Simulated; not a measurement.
# Cd: biaxial against axial strain

Program: an electronic-structure code. Level of theory: DFT r2SCAN, scalar-relativistic, plane waves, PAW. These are calculated values, not measurements.

### 1 The starting structure

Symmetry: Fm-3m, No. 225, cubic system. Conventional cell: a = 4.436 Å, b = 4.436 Å, c = 4.436 Å, α = 90.00°, β = 90.00°, γ = 90.00°. Around Cd (site symmetry m-3m) lie 12 Cd at 3.14 Å.

Structure file:

```
CELL_PARAMETERS angstrom
0.00000 2.21815 2.21815
2.21815 0.00000 2.21815
2.21815 2.21815 0.00000
ATOMIC_POSITIONS crystal
Cd 0.00000 0.00000 0.00000
```

The structure comes from the Materials Project (structure only). Such an entry need not be the stable form.

### 2 Quick check of gap, pressure and forces

input.yaml

```yaml
crystal:
  lattice:
    - [0.0, 2.21814975, 2.21814975]
    - [2.21814975, 0.0, 2.21814975]
    - [2.21814975, 2.21814975, 0.0]
  atoms:
    - { symbol: Cd, position: [0.0, 0.0, 0.0] }
basis:
  ecutwfc: 500
kpoints:
  mp_grid: { grid: [8, 8, 8] }
hamiltonian:
  xc: r2scan
scf:
  occupations: { method: gaussian, width: 0.1 }
output:
  forces: true
  stress: true
  eigenvalues: true
```

Q: Estimate wall time and peak memory on 1 thread of an Arm CPU, shared host.

About 1.3 s, with a peak of 0.31 GiB.
